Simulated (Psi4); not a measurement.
**DSD-PBEP86/6-31G(d) (density fitting for correlation, spherical functions) run of Si2H4F2 (SMILES F[SiH2][SiH2]F)**

Aim: the energy change on altering one bond length of Si2H4F2 at DSD-PBEP86/6-31G* (density fitting for correlation, spherical functions), from 2 runs. 

The calculation is run with Psi4 1.11.

1 further run of the same task is left out (set aside as unsound or not needed).

## 1. The structure to begin with

Si2H4F2 has 8 atoms, charge 0, and is taken as a singlet. SMILES: `F[SiH2][SiH2]F`. Geometry: relaxed at PBE0-D4/def2-TZVP. This is one conformer, not always the lowest.

Bond lengths: F1–Si2 1.605 Å, Si2–Si3 2.350 Å, Si3–F4 1.605 Å, Si2–H5 1.485 Å, Si2–H6 1.487 Å, Si3–H7 1.487 Å, Si3–H8 1.485 Å. Some angles: F1–Si2–Si3 110.4°, Si2–Si3–F4 110.4°, F1–Si2–H5 108.0°, F1–Si2–H6 108.1°, Si3–Si2–H5 111.7°, Si3–Si2–H6 109.2°, Si2–Si3–H7 109.2°, Si2–Si3–H8 111.7°, F4–Si3–H7 108.1°, F4–Si3–H8 108.0°.

## 2. The energy at DSD-PBEP86/6-31G(d) (density fitting for correlation, spherical functions)

Contents of input.in:

```
memory 2200 MB

molecule geom {
  0 1
  F     -1.934800     1.205800    -0.274500
  Si    -0.357800     1.128100     0.012400
  Si     0.358600    -1.109600     0.044100
  F      0.281000    -1.742000    -1.428800
  H      0.340100     1.914200    -1.037000
  H     -0.099800     1.743700     1.341600
  H      1.774800    -1.164000     0.495400
  H     -0.477100    -1.941900     0.946800
  units angstrom
  symmetry c1
  no_reorient
  no_com
}

set basis 6-31G*
set reference rks
set puream true
set e_convergence 1e-09
set d_convergence 1e-08
set scf_type pk
set dft_radial_points 99
set dft_spherical_points 590
set num_frozen_docc 12

e_tot, wfn = energy("dsd-pbep86", return_wfn=True)
print_variables()
```

Started as:

```console
$ psi4 -i input.in -o input.out -n 1
```

input.out:

```text
[...]
  Running in c1 symmetry.
[...]
  Nuclear repulsion =  221.605031983874795
[...]
  Multiplicity = 1
[...]
  Nalpha       = 25
  Nbeta        = 25
[...]
    Number of basis functions: 72
[...]
   @RKS iter   1:  -779.86071868941337   -8.46969e-01   5.67077e-03 ADIIS/DIIS
[...]
   @RKS iter  10:  -779.92671355538141   -2.04636e-12   6.62650e-09 DIIS
[...]
    Orbital Energies [Eh]
    ---------------------
    Doubly Occupied:
       1A    -67.875910     2A    -67.875890     3A    -25.725404
       4A    -25.725389     5A     -5.873632     6A     -5.873526
       7A     -4.064516     8A     -4.064442     9A     -4.062448
      10A     -4.062438    11A     -4.062393    12A     -4.061821
      13A     -1.446346    14A     -1.445800    15A     -0.723424
      16A     -0.680348    17A     -0.593013    18A     -0.591820
      19A     -0.589378    20A     -0.584041    21A     -0.582730
      22A     -0.543715    23A     -0.450152    24A     -0.444284
      25A     -0.378344
[...]
  @RKS Final Energy:  -779.92671355538141
   => Energetics <=
    Nuclear Repulsion Energy =            221.6050319838747953
    One-Electron Energy =               -1525.3009292383981119
    Two-Electron Energy =                 542.0509327599704648
    DFT Exchange-Correlation Energy =     -18.2817490608285560
    Empirical Dispersion Energy =           0.0000000000000000
    VV10 Nonlocal Energy =                  0.0000000000000000
    Total Energy =                       -779.9267135553814114
[...]
 Multipole Moments:
 ------------------------------------------------------------------------------------
     Multipole            Electronic (a.u.)      Nuclear  (a.u.)        Total (a.u.)
 ------------------------------------------------------------------------------------
 L = 1.  Multiply by 2.5417464519 to convert [e a0] to [Debye]
 Dipole X            :         25.7406671          -25.1994979            0.5411692
 Dipole Y            :          7.7683665           -7.5868724            0.1814940
 Dipole Z            :         24.7489625          -24.1731876            0.5757749
 Magnitude           :                                                    0.8107533
[...]
```

Run time: 9 s. Hardware: 1 thread of Intel Xeon Platinum 8488C (Sapphire Rapids), shared host; peak memory 0.99 GiB.

## 3. The distorted shape, same level

Contents of f2h4si2.xyz:

```xyz
8
F2H4Si2
F     -1.809470     1.330620    -0.409878
Si    -0.232470     1.252920    -0.122978
Si     0.483930    -0.984780    -0.091278
F      0.406330    -1.617180    -1.564178
H      0.465430     2.039020    -1.172378
H      0.025530     1.868520     1.206222
H      1.900130    -1.039180     0.360022
H     -0.477100    -1.941900     0.946800
```

Contents of calc.py:

```python
import psi4

psi4.set_memory(2200000000)
psi4.set_num_threads(1)
psi4.set_output_file('output.dat', False)

with open('f2h4si2.xyz') as f:
    atoms = ''.join(f.readlines()[2:])
m = psi4.geometry('0 1\n' + atoms + 'symmetry c1\nno_reorient\nno_com')

psi4.set_options({
    'basis': '6-31G*',
    'puream': True,
    'e_convergence': 1e-09,
    'd_convergence': 1e-08,
    'scf_type': 'pk',
    'dft_radial_points': 99,
    'dft_spherical_points': 590,
    'num_frozen_docc': 12,
})

result, w = psi4.energy('dsd-pbep86', return_wfn=True)
print(f'total energy {result:.8f} hartree = {result * 27.211386:.5f} eV')
```

Started as:

```console
$ python calc.py
```

output.dat:

```text
[...]
  Running in c1 symmetry.
[...]
  Nuclear repulsion =  220.650989342530494
[...]
  Multiplicity = 1
[...]
  Nalpha       = 25
  Nbeta        = 25
[...]
    Number of basis functions: 72
[...]
   @RKS iter   1:  -779.84541902473802   -9.00829e-01   5.68784e-03 ADIIS/DIIS
[...]
   @RKS iter  10:  -779.91256349940682   -8.52651e-12   7.74118e-09 DIIS
[...]
    Orbital Energies [Eh]
    ---------------------
    Doubly Occupied:
       1A    -67.892436     2A    -67.880046     3A    -25.730812
       4A    -25.727448     5A     -5.886328     6A     -5.877526
       7A     -4.077360     8A     -4.075248     9A     -4.074975
      10A     -4.068414    11A     -4.066370    12A     -4.066114
      13A     -1.450910    14A     -1.447967    15A     -0.723475
      16A     -0.680736    17A     -0.596439    18A     -0.593847
      19A     -0.591647    20A     -0.587015    21A     -0.582110
      22A     -0.539621    23A     -0.450636    24A     -0.429367
      25A     -0.378249
[...]
  @RKS Final Energy:  -779.91256349940682
   => Energetics <=
    Nuclear Repulsion Energy =            220.6509893425304938
    One-Electron Energy =               -1523.1873945455754438
    Two-Electron Energy =                 540.8902918755245537
    DFT Exchange-Correlation Energy =     -18.2664501718863583
    Empirical Dispersion Energy =           0.0000000000000000
    VV10 Nonlocal Energy =                  0.0000000000000000
    Total Energy =                       -779.9125634994068150
[...]
 Multipole Moments:
 ------------------------------------------------------------------------------------
     Multipole            Electronic (a.u.)      Nuclear  (a.u.)        Total (a.u.)
 ------------------------------------------------------------------------------------
 L = 1.  Multiply by 2.5417464519 to convert [e a0] to [Debye]
 Dipole X            :         14.2206986          -13.5943685            0.6263301
 Dipole Y            :         -3.6714938            3.9710327            0.2995389
 Dipole Z            :         37.1882443          -36.7087275            0.4795168
 Magnitude           :                                                    0.8437709
[...]
```

The script printed:

```text
total energy -780.17677148 hartree = -21229.69128 eV
```

Run time: 9.3 s. Hardware: 1 thread of Intel Xeon Platinum 8488C (Sapphire Rapids), shared host; peak memory 0.99 GiB.

## 4. Summary of results

Level: DSD-PBEP86/6-31G* (density fitting for correlation, spherical functions), 12 core orbitals frozen.

| quantity | value |
| --- | --- |
| first shape: total energy | -780.18947 Eh |
| first shape: HOMO energy (SCF part's orbitals) | -10.30 eV |
| first shape: LUMO energy (SCF part's orbitals) | 1.38 eV |
| first shape: HOMO–LUMO gap (SCF part's orbitals) | 11.68 eV |
| distorted shape: total energy | -780.17677 Eh |
| distorted shape: HOMO energy (SCF part's orbitals) | -10.29 eV |
| distorted shape: LUMO energy (SCF part's orbitals) | 1.30 eV |
| distorted shape: HOMO–LUMO gap (SCF part's orbitals) | 11.59 eV |
| energy change with the Si3–H8 bond stretched from 1.485 to 1.708 Å | 0.345 eV |

What this shows: With the Si3–H8 bond stretched from 1.485 to 1.708 Å the energy rises by 0.35 eV (8.0 kcal/mol). The first shape isn't relaxed at this level, so the change isn't measured from a minimum.
